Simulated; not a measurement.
# Ni started in the widest void in diamond Si, 65 atoms, charge 0

How high is the barrier for this jump? The start is relaxed, a band joins it to the far end, and PBEsol and HSE06 are the levels used.

All numbers are computed with an electronic-structure code (PAW, plane waves).

## (1) Starting point

65 atoms (64 Si, 1 Ni); a = 10.866 Å, b = 10.866 Å, c = 10.866 Å, α = 90.00°, β = 90.00°, γ = 90.00°. All atoms were shaken off their sites by about 0.02 Å along each axis. Defect site 1: (0.375, 0.375, 0.375).

The runs, in order: (2) PBEsol relaxation at the single k point (¼, ¼, ¼), on 1 × NVIDIA H100 80GB HBM3 with 4 threads of AMD EPYC 7R13; (3) HSE06 single point at the single k point (¼, ¼, ¼), on 1 × NVIDIA H100 80GB HBM3 with 4 threads of AMD EPYC 7R13; (4) PBEsol band at the single k point (¼, ¼, ¼), on 1 × NVIDIA H100 80GB HBM3 with 4 threads of AMD EPYC 7R13; (5) HSE06 single point at the single k point (¼, ¼, ¼), on 1 × NVIDIA H100 80GB HBM3 with 4 threads of AMD EPYC 7R13.

## (2) PBEsol relaxation in the fixed cell

Input file in.yaml:

```yaml
crystal:
  lattice:
    - [10.865579, 0.000000, 0.000000]
    - [0.000000, 10.865579, 0.000000]
    - [0.000000, 0.000000, 10.865579]
  atoms:
    - { symbol: Si, position: [0.000948, 0.999159, 0.998591] }
    - { symbol: Si, position: [0.999235, 0.999561, 0.500613] }
    - { symbol: Si, position: [0.000679, 0.496479, 0.997247] }
    - { symbol: Si, position: [0.000830, 0.500402, 0.500600] }
    - { symbol: Si, position: [0.501749, 0.000108, 0.003630] }
    - { symbol: Si, position: [0.503329, 0.002534, 0.500116] }
    - { symbol: Si, position: [0.500088, 0.502586, 0.000586] }
    - { symbol: Si, position: [0.501100, 0.501745, 0.500847] }
    - { symbol: Si, position: [0.123016, 0.125099, 0.123837] }
    - { symbol: Si, position: [0.124943, 0.122798, 0.625673] }
    - { symbol: Si, position: [0.125668, 0.622161, 0.126415] }
    - { symbol: Si, position: [0.126736, 0.626777, 0.626548] }
    - { symbol: Si, position: [0.625131, 0.125233, 0.124811] }
    - { symbol: Si, position: [0.623709, 0.126202, 0.623021] }
    - { symbol: Si, position: [0.625327, 0.627743, 0.125923] }
    - { symbol: Si, position: [0.624555, 0.625786, 0.629092] }
    - { symbol: Si, position: [0.250762, 0.251685, 0.999988] }
    - { symbol: Si, position: [0.251847, 0.251182, 0.500576] }
    - { symbol: Si, position: [0.250980, 0.752831, 0.001607] }
    - { symbol: Si, position: [0.251834, 0.749817, 0.495937] }
    - { symbol: Si, position: [0.748894, 0.252613, 0.001349] }
    - { symbol: Si, position: [0.750200, 0.248469, 0.500433] }
    - { symbol: Si, position: [0.750159, 0.750244, 0.001994] }
    - { symbol: Si, position: [0.749149, 0.747092, 0.499261] }
    - { symbol: Si, position: [0.374884, 0.375518, 0.120452] }
    - { symbol: Si, position: [0.377068, 0.373574, 0.626462] }
    - { symbol: Si, position: [0.374724, 0.876541, 0.127236] }
    - { symbol: Si, position: [0.375301, 0.875292, 0.623285] }
    - { symbol: Si, position: [0.876013, 0.371588, 0.123449] }
    - { symbol: Si, position: [0.872778, 0.374505, 0.626450] }
    - { symbol: Si, position: [0.875221, 0.877019, 0.126913] }
    - { symbol: Si, position: [0.874167, 0.874049, 0.625364] }
    - { symbol: Si, position: [0.249884, 0.999568, 0.250148] }
    - { symbol: Si, position: [0.247150, 0.999143, 0.750134] }
    - { symbol: Si, position: [0.252559, 0.495801, 0.250609] }
    - { symbol: Si, position: [0.247612, 0.499702, 0.748108] }
    - { symbol: Si, position: [0.748272, 0.002847, 0.253384] }
    - { symbol: Si, position: [0.747305, 0.998236, 0.751257] }
    - { symbol: Si, position: [0.742892, 0.499052, 0.250485] }
    - { symbol: Si, position: [0.746827, 0.501833, 0.751113] }
    - { symbol: Si, position: [0.376222, 0.123416, 0.372657] }
    - { symbol: Si, position: [0.378398, 0.124035, 0.874013] }
    - { symbol: Si, position: [0.373729, 0.626726, 0.372981] }
    - { symbol: Si, position: [0.376862, 0.625097, 0.877775] }
    - { symbol: Si, position: [0.875223, 0.125865, 0.373962] }
    - { symbol: Si, position: [0.875964, 0.125397, 0.873746] }
    - { symbol: Si, position: [0.875456, 0.622606, 0.371844] }
    - { symbol: Si, position: [0.872980, 0.623765, 0.877444] }
    - { symbol: Si, position: [0.000434, 0.248084, 0.249352] }
    - { symbol: Si, position: [0.000273, 0.248407, 0.749348] }
    - { symbol: Si, position: [0.999379, 0.750652, 0.253958] }
    - { symbol: Si, position: [0.003449, 0.747912, 0.753680] }
    - { symbol: Si, position: [0.499700, 0.250328, 0.248010] }
    - { symbol: Si, position: [0.498649, 0.250459, 0.753578] }
    - { symbol: Si, position: [0.499457, 0.749722, 0.249735] }
    - { symbol: Si, position: [0.503777, 0.749331, 0.748215] }
    - { symbol: Si, position: [0.126395, 0.376056, 0.375805] }
    - { symbol: Si, position: [0.123821, 0.376623, 0.874083] }
    - { symbol: Si, position: [0.122438, 0.873301, 0.374567] }
    - { symbol: Si, position: [0.126751, 0.874599, 0.874912] }
    - { symbol: Si, position: [0.623454, 0.373645, 0.374445] }
    - { symbol: Si, position: [0.624863, 0.378529, 0.875411] }
    - { symbol: Si, position: [0.623101, 0.875820, 0.375926] }
    - { symbol: Si, position: [0.623627, 0.879394, 0.876672] }
    - { symbol: Ni, position: [0.375217, 0.375898, 0.375385] }
  symmetry: { detect: false }
kpoints:
  mp_grid: { grid: [1, 1, 1], shift: [0.25, 0.25, 0.25] }
hamiltonian:
  xc: pbesol
scf:
  occupations: { method: fermi_dirac, width: 0.01 }
relax:
  f_tol: 0.03
  max_steps: 80
  escape_saddle: false
  adjacent_minimum: "off"
output:
  forces: true
  eigenvalues: true
  populations: true
```

Started as:

```
dft run in.yaml --threads 4 --pin off --max-ram 61750MiB --runs-dir r --events-out ev --progress --plain --backend cuda --devices 0, --max-vram 37GiB
```

Output:

```text
Pseudopotentials: kind: paw
Functional definition: PBEsol
  exchange = pbesol_x
  correlation = pbesol_c
Crystal: 65 atoms, lattice volume = 1282.799 Å³
Basis set: ecut = 420 eV, 25173 PW (Γ), exchange–correlation on 150×150×150 points (8 copies of the dense FFT grid, shifted against one another)
Bands: 202, of which v1, the nominal top of the filled ones, is band 137 counted from 1 (136 counted from 0)
Symmetry: 1 space group operations
k-points: 1
Non-local potential: Si, projectors of the file, l = 0: 2, l = 1: 2, l = 2: 2
Non-local potential: Ni, projectors of the file, l = 0: 3, l = 1: 2, l = 2: 3, l = 3: 1
PAW form: soft (Blöchl's): semilocal exchange-correlation on the pseudo side does not see the compensation charge
PAW frozen core: Si, regenerated for the run's functional, and the local potential with it (the file was generated under x = pbe(κ = 0.804, μ = 0.2195149727645171), c = pbe(β = 0.06672455060314922))
PAW frozen core: Ni, regenerated for the run's functional, and the local potential with it (the file was generated under x = pbe(κ = 0.804, μ = 0.2195149727645171), c = pbe(β = 0.06672455060314922))
PAW one-centre angular grid: Si, 110 points (default); XC on 64 Gauss nodes
PAW one-centre angular grid: Ni, 590 points (default); XC on 64 Gauss nodes
Initial density: superposition of atomic densities (neutral atoms: chi_scale 0, normalization atom), corrected by the library's trained network
Initial wavefunctions: pseudopotential atomic-orbital guess
Functional: x = pbesol(κ = 0.804, μ = 0.12345679012345678), c = pbesol(β = 0.046)
SCF iter   1: F=—  HF=-45579.407051 eV  |F-HF|=—  |Δ(HF+E_count)|=         —  Δρ=4.68e-3  dr2=3.28e-1  ethr=1.77e-3  ⟨swp⟩=6.0  Hψ=921  notcnv=0  defer=43
preconditioner: auto → Resta (q_TF=auto, 2.109 Å⁻¹)  ε∞=5.8  [insulator: Δε(μ)=0.817 eV  Ē_g=7.703 eV  σ=0.010 eV  W_gap=1.00  n_scr=202 (ndim 8)  ℏωp=16.9 eV  f_vac=0.000  D(μ)=0.00/eV (n_scr^D=0)  ε∞_Penn≈5.8]
SCF iter   2: F=—  HF=-45579.378844 eV  |F-HF|=—  |Δ(HF+E_count)|=   2.82e-2  Δρ=2.26e-3  dr2=7.68e-2  ethr=1.20e-4  ⟨swp⟩=1.0  Hψ=233  notcnv=0  defer=52
SCF iter   3: F=—  HF=-45579.366507 eV  |F-HF|=—  |Δ(HF+E_count)|=   1.23e-2  Δρ=1.34e-3  dr2=1.55e-2  ethr=2.80e-5  ⟨swp⟩=2.0  Hψ=285  notcnv=0  defer=59
SCF iter   4: F=—  HF=-45579.365234 eV  |F-HF|=—  |Δ(HF+E_count)|=   1.27e-3  Δρ=2.36e-4  dr2=8.67e-4  ethr=5.65e-6  ⟨swp⟩=2.0  Hψ=286  notcnv=0  defer=59
SCF iter   5: F=—  HF=-45579.365452 eV  |F-HF|=—  |Δ(HF+E_count)|=   2.18e-4  Δρ=7.19e-5  dr2=6.49e-5  ethr=3.16e-7  ⟨swp⟩=3.0  Hψ=282  notcnv=0  defer=59
SCF iter   6: F=-45579.365474 eV  HF=-45579.365474 eV  |F-HF|=3.14e-7  |Δ(HF+E_count)|=   2.19e-5  Δρ=7.79e-6  dr2=7.68e-7  ethr=8.21e-9  ⟨swp⟩=15.0  Hψ=1222  notcnv=0
SCF 1 converged in 6 iterations: F = -45579.365474 eV  dr2 = 7.68e-7
relax step   1: F+E_penalty+E_count = -45579.36547390 eV  Δ(F+E_penalty+E_count) = +0.000e0 eV  max|allowed force component| = 8.681e-1 eV/Å  Δτ_max = 0.0000 Å  (6 SCF iters, dr2 threshold 2.25e-5 eV, accepted)
[... from here on, the SCF cycles and remarks between the steps are left out ...]
relax step   2: F+E_penalty+E_count = -45579.83115383 eV  Δ(F+E_penalty+E_count) = -4.657e-1 eV  max|allowed force component| = 2.986e-1 eV/Å  Δτ_max = 0.0567 Å  (6 SCF iters, dr2 threshold 4.71e-5 eV, accepted)
relax step   3: F+E_penalty+E_count = -45579.87801792 eV  Δ(F+E_penalty+E_count) = -4.686e-2 eV  max|allowed force component| = 7.145e-2 eV/Å  Δτ_max = 0.0355 Å  (6 SCF iters, dr2 threshold 5.57e-6 eV, accepted)
relax step   4: F+E_penalty+E_count = -45579.88009105 eV  Δ(F+E_penalty+E_count) = -2.073e-3 eV  max|allowed force component| = 5.088e-2 eV/Å  Δτ_max = 0.0079 Å  (6 SCF iters, accepted)
relax step   5: F+E_penalty+E_count = -45579.88143605 eV  Δ(F+E_penalty+E_count) = -1.345e-3 eV  max|allowed force component| = 4.036e-2 eV/Å  Δτ_max = 0.0161 Å  (6 SCF iters, accepted)
relax step   6: F+E_penalty+E_count = -45579.88346072 eV  Δ(F+E_penalty+E_count) = -2.025e-3 eV  max|allowed force component| = 2.990e-2 eV/Å  Δτ_max = 0.0419 Å  (6 SCF iters, accepted)
relax step   7: F+E_penalty+E_count = -45579.88532682 eV  Δ(F+E_penalty+E_count) = -1.866e-3 eV  max|allowed force component| = 5.015e-2 eV/Å  Δτ_max = 0.0532 Å  (6 SCF iters, accepted)
relax step   8: F+E_penalty+E_count = -45579.88864006 eV  Δ(F+E_penalty+E_count) = -3.313e-3 eV  max|allowed force component| = 6.390e-2 eV/Å  Δτ_max = 0.0556 Å  (6 SCF iters, dr2 threshold 1.38e-6 eV, accepted)
relax step   9: F+E_penalty+E_count = -45579.90194388 eV  Δ(F+E_penalty+E_count) = -1.330e-2 eV  max|allowed force component| = 1.269e-1 eV/Å  Δτ_max = 0.1913 Å  (6 SCF iters, dr2 threshold 4.08e-6 eV, accepted)
relax step  10: F+E_penalty+E_count = -45579.91599734 eV  Δ(F+E_penalty+E_count) = -1.405e-2 eV  max|allowed force component| = 2.070e-1 eV/Å  Δτ_max = 0.1957 Å  (6 SCF iters, dr2 threshold 1.61e-5 eV, accepted)
relax step  11: F+E_penalty+E_count = -45579.86439852 eV  Δ(F+E_penalty+E_count) = +5.160e-2 eV  max|allowed force component| = 8.511e-1 eV/Å  Δτ_max = 0.1985 Å  (6 SCF iters, dr2 threshold 4.28e-5 eV, rejected (line search))
relax step  12: F+E_penalty+E_count = -45579.95333316 eV  Δ(F+E_penalty+E_count) = -3.734e-2 eV  max|allowed force component| = 7.037e-2 eV/Å  Δτ_max = 0.0993 Å  (7 SCF iters, accepted)
relax step  13: F+E_penalty+E_count = -45579.96075644 eV  Δ(F+E_penalty+E_count) = -7.423e-3 eV  max|allowed force component| = 4.409e-2 eV/Å  Δτ_max = 0.0800 Å  (7 SCF iters, accepted)
relax step  14: F+E_penalty+E_count = -45579.96052380 eV  Δ(F+E_penalty+E_count) = +2.326e-4 eV  max|allowed force component| = 5.884e-2 eV/Å  Δτ_max = 0.0108 Å  (6 SCF iters, rejected (line search))
relax step  15: F+E_penalty+E_count = -45579.96124835 eV  Δ(F+E_penalty+E_count) = -4.919e-4 eV  max|allowed force component| = 1.835e-2 eV/Å  Δτ_max = 0.0054 Å  (6 SCF iters, accepted)
SCF converged after 6 iterations
Free energy (F): -45579.961248 eV
Harris-Foulkes:  -45579.961248 eV  (|F-HF|=2.18e-9)
Internal energy: -45579.961248 eV  (E = F + TS)
E sigma→0 (E₀):  -45579.961248 eV
Fermi energy:    6.611871 eV
--- Per-component energies (eV) ---
  E_band       = -171.972646
  E_kinetic    = 2872.344378
  E_local      = -9125.328913  (includes V_loc(G=0)·N_el)
  E_nonlocal   = 2310.844562
  E_hartree    = 3787.410411
  E_xc         = -3586.108419
  E_vxc        = -3109.387821  (∫ρ·V_xc dr)
  E_paw        = -33535.072622  (= ΣΔE_a)
  E_vpaw       = -695.269871  (= ΣTr[D̂ρ^β])
  E_aug_tail   = 0.000903  (compensation charges beyond the density's cutoff)
  E_ewald      = -8306.268720
  E_core_change = 2.217171  (= ΣΔE_core)
  E_smearing   = -0.000000  (= −TS)
  E_closure    = 0.000000  (closes the sum)
  Σ components = -45579.961248   (vs F -45579.961248, Δ=0.00e0)
--- Forces (eV/Å), atoms counted from 1 ---
  atom   1  Si    -0.00768943    -0.00275921    -0.00280806
  atom   2  Si    -0.00548483    -0.00348617    -0.00207699
  atom   3  Si    -0.00443491    -0.00084278    -0.00237891
  atom   4  Si    -0.00636683    -0.00401834    -0.00263673
  atom   5  Si    -0.00411615    -0.00225287    -0.00237455
  atom   6  Si    -0.00615630    -0.00458333    -0.00242871
  atom   7  Si    -0.00679865    -0.00216282    -0.00607342
  atom   8  Si    -0.01834960     0.00127096    -0.00799824
  atom   9  Si     0.00747144     0.00437489     0.00411393
  atom  10  Si     0.00463702     0.00504519     0.00661598
  atom  11  Si     0.00196731     0.00504954     0.00435759
  atom  12  Si     0.00407815     0.00102615     0.00354760
  atom  13  Si     0.00446140     0.00448528     0.00323936
  atom  14  Si     0.00603759     0.00342567     0.00040167
  atom  15  Si     0.00772647     0.00254797     0.00267427
  atom  16  Si     0.00576392     0.00280970     0.00535147
  atom  17  Si    -0.00497884    -0.00296046    -0.00347723
  atom  18  Si    -0.00386354    -0.00554173    -0.01005534
  atom  19  Si    -0.00682961    -0.00195253    -0.00619018
  atom  20  Si    -0.00393045    -0.00051882    -0.00607397
  atom  21  Si    -0.00625732    -0.00215876    -0.00432120
  atom  22  Si    -0.00647512    -0.00402308    -0.00185237
  atom  23  Si    -0.00454759    -0.00406270    -0.00443159
  atom  24  Si    -0.00476184    -0.00362494    -0.00321579
  atom  25  Si     0.00243681     0.00468439     0.00340583
  atom  26  Si     0.01249418     0.00938552     0.00255526
  atom  27  Si     0.00655568     0.00319346     0.00589928
  atom  28  Si     0.00613464     0.00214648     0.00321954
  atom  29  Si     0.00691777     0.00167016     0.00479854
  atom  30  Si     0.00609818     0.00200907     0.00325691
  atom  31  Si     0.00558765     0.00438820     0.00349292
  atom  32  Si     0.00526650     0.00359012     0.00294327
  atom  33  Si    -0.00622631    -0.00455282    -0.00346575
  atom  34  Si    -0.00531316    -0.00315310    -0.00217718
  atom  35  Si    -0.00389021    -0.01492701     0.00152450
  atom  36  Si    -0.00781454    -0.00484997    -0.00451673
  atom  37  Si    -0.00425887    -0.00424010    -0.00171096
  atom  38  Si    -0.00518550    -0.00485648    -0.00196400
  atom  39  Si    -0.00731532    -0.00265920    -0.00350456
  atom  40  Si    -0.00524149    -0.00163139    -0.00432893
  atom  41  Si     0.00542006     0.00660170     0.00507701
  atom  42  Si     0.00462577     0.00398945     0.00172048
  atom  43  Si     0.01288639    -0.00506546     0.01591936
  atom  44  Si     0.00866596     0.00384447     0.00459549
  atom  45  Si     0.00539622     0.00389101     0.00091192
  atom  46  Si     0.00586877     0.00299719     0.00309730
  atom  47  Si     0.00648345     0.00363558     0.00213882
  atom  48  Si     0.00456471     0.00290662     0.00297718
  atom  49  Si    -0.00684248    -0.00447259    -0.00395165
  atom  50  Si    -0.00418776    -0.00484986    -0.00585114
  atom  51  Si    -0.00459352    -0.00552734    -0.00567025
  atom  52  Si    -0.00569108    -0.00426040    -0.00387517
  atom  53  Si     0.00086063    -0.00373059    -0.00014083
  atom  54  Si    -0.00593151    -0.00591980    -0.00488483
  atom  55  Si    -0.00426421    -0.00244982    -0.00463285
  atom  56  Si    -0.00615471    -0.00438208    -0.00522608
  atom  57  Si     0.00601071     0.00955901     0.00027924
  atom  58  Si     0.00535633     0.00326290     0.00395757
  atom  59  Si     0.00557694     0.00346730     0.00470606
  atom  60  Si     0.00613926     0.00357614     0.00475853
  atom  61  Si    -0.00050413     0.00162343     0.00217253
  atom  62  Si     0.00594366     0.00359070     0.00522304
  atom  63  Si     0.00386686     0.00300517     0.00329435
  atom  64  Si     0.00355899     0.00468588     0.00347655
  atom  65  Ni    -0.00040457     0.00474603    -0.00140572
  max |Σ_I F_I| component: 8.77e-6 eV/Å
--- Band table (eV) ---
  k-point 0: bands = [... 125 lower levels ..., "5.1314", "5.1823", "5.2497", "5.2543", "5.4279", "5.4394", "5.5748", "5.5915", "5.7007", "5.8075", "6.0726", "6.2082", "7.0155", "7.1138", "7.1301", "7.5235", "7.6160", "7.6180", "7.9061", "8.0032", "8.0571", "8.0904", "8.1750", "8.2042", ... 53 higher levels ...]
--- Relaxed structure (15 steps of the walk, 13 accepted, 0 SCFs on fresh bases) ---
  F+E_penalty+E_count = -45579.96124835 eV   max|allowed force component| = 1.835e-2 eV/Å
  atoms:
    - { symbol: Si, position: [0.00023753577574338103, 0.9992565585328311, 0.9994631563014811] }
    - { symbol: Si, position: [1.0004542428494396, 0.9996380464719956, 0.49956134145508335] }
[... 5 atoms left out ...]
    - { symbol: Si, position: [0.50760229580999, 0.5019818148005967, 0.5022461315580697] }
[... 9 atoms left out ...]
    - { symbol: Si, position: [0.2478775626583181, 0.2429445942498338, 0.5012470292998106] }
[... 7 atoms left out ...]
    - { symbol: Si, position: [0.37610426197342367, 0.37485929343382973, 0.6250934412310223] }
[... 8 atoms left out ...]
    - { symbol: Si, position: [0.24787011945834553, 0.5010637028155912, 0.24315508135979472] }
[... 5 atoms left out ...]
    - { symbol: Si, position: [0.37481097146764736, 0.12213488518752112, 0.3753618908288244] }
[... 11 atoms left out ...]
    - { symbol: Si, position: [0.4974833177334539, 0.2520325587589028, 0.2522099167652563] }
[... 3 atoms left out ...]
    - { symbol: Si, position: [0.12504955089717845, 0.37480235902277126, 0.3750883647817661] }
[... 3 atoms left out ...]
    - { symbol: Si, position: [0.6279870752369137, 0.37506767642346733, 0.3752622892625941] }
[... 3 atoms left out ...]
    - { symbol: Ni, position: [0.33949819504019285, 0.41176921327729726, 0.41202655050180875] }
--- Löwdin populations: 65 sites ---
  site symbol       q [e]
     0     Si      3.9635
     1     Si      3.9653
     2     Si      3.9653
     3     Si      3.9653
     4     Si      3.9628
     5     Si      3.9632
     6     Si      3.9632
     7     Si      4.0124
     8     Si      3.9630
     9     Si      3.9381
    10     Si      3.9381
    11     Si      3.9615
    12     Si      3.9605
    13     Si      3.9636
    14     Si      3.9636
    15     Si      3.9430
    16     Si      3.9631
    17     Si      4.0086
    18     Si      3.9658
    19     Si      3.9660
    20     Si      3.9650
    21     Si      3.9625
    22     Si      3.9639
    23     Si      3.9640
    24     Si      3.9636
    25     Si      4.0112
    26     Si      3.9666
    27     Si      3.9640
    28     Si      3.9653
    29     Si      3.9634
    30     Si      3.9642
    31     Si      3.9652
    32     Si      3.9630
    33     Si      3.9658
    34     Si      4.0087
    35     Si      3.9660
    36     Si      3.9650
    37     Si      3.9639
    38     Si      3.9624
    39     Si      3.9640
    40     Si      3.9636
    41     Si      3.9666
    42     Si      4.0112
    43     Si      3.9640
    44     Si      3.9653
    45     Si      3.9642
    46     Si      3.9634
    47     Si      3.9652
    48     Si      3.9591
    49     Si      3.9640
    50     Si      3.9640
    51     Si      3.9641
    52     Si      3.9997
    53     Si      3.9559
    54     Si      3.9559
    55     Si      3.9629
    56     Si      4.0175
    57     Si      3.9621
    58     Si      3.9621
    59     Si      3.9640
    60     Si      3.9666
    61     Si      3.9662
    62     Si      3.9662
    63     Si      3.9637
    64     Ni     17.5194
  spilling = 0.009304 (of n_electrons = 274.000000)
```

It took 44 s on 1 × NVIDIA H100 80GB HBM3 with 4 threads of AMD EPYC 7R13, shared host; peak host memory 1.4 GiB.

Step by step:

| accepted step | energy change (eV) | largest force component (eV/Å) | SCF cycles |
| --- | --- | --- | --- |
| 1 | 0.000 | 0.868 | 6 |
| 2 | -0.466 | 0.299 | 6 |
| 3 | -0.513 | 0.071 | 6 |
| 4 | -0.515 | 0.051 | 6 |
| 5 | -0.516 | 0.040 | 6 |
| 6 | -0.518 | 0.030 | 6 |
| 7 | -0.520 | 0.050 | 6 |
| 8 | -0.523 | 0.064 | 6 |
| 9 | -0.536 | 0.127 | 6 |
| 10 | -0.551 | 0.207 | 6 |
| 11 | -0.588 | 0.070 | 7 |
| 12 | -0.595 | 0.044 | 7 |
| 13 | -0.596 | 0.018 | 6 |

Largest shifts, less the median shift:

| atom | shift (Å) | dx | dy | dz |
| --- | --- | --- | --- | --- |
| Ni65 | 0.688 | -0.394 | 0.393 | 0.405 |
| Si35 | 0.111 | -0.057 | 0.060 | -0.074 |
| Si18 | 0.100 | -0.049 | -0.087 | 0.014 |
| Si39 | 0.094 | 0.094 | 0.001 | -0.011 |
| Si11 | 0.081 | -0.045 | 0.066 | -0.013 |
| Si56 | 0.080 | -0.062 | 0.025 | 0.043 |
| Si54 | 0.073 | 0.026 | -0.021 | -0.065 |
| Si8 | 0.069 | 0.065 | 0.006 | 0.022 |

Neighbours of the placed atom Ni65, before and after:

| atom | before (Å) | after (Å) | own shift (Å) |
| --- | --- | --- | --- |
| Si8 | 2.366 | 2.293 | 0.072 |
| Si18 | 2.342 | 2.301 | 0.100 |
| Si35 | 2.305 | 2.302 | 0.111 |
| Si26 | 2.728 | 2.383 | 0.023 |
| Si43 | 2.726 | 2.384 | 0.039 |
| Si57 | 2.704 | 2.398 | 0.021 |
| Si53 | 2.368 | 2.996 | 0.055 |
| Si61 | 2.697 | 3.185 | 0.052 |

At the single k point (¼, ¼, ¼) the filled levels end at 6.208 eV and the empty ones begin at 7.016 eV, a spacing of 0.81 eV.

[end of part 1 of 4]
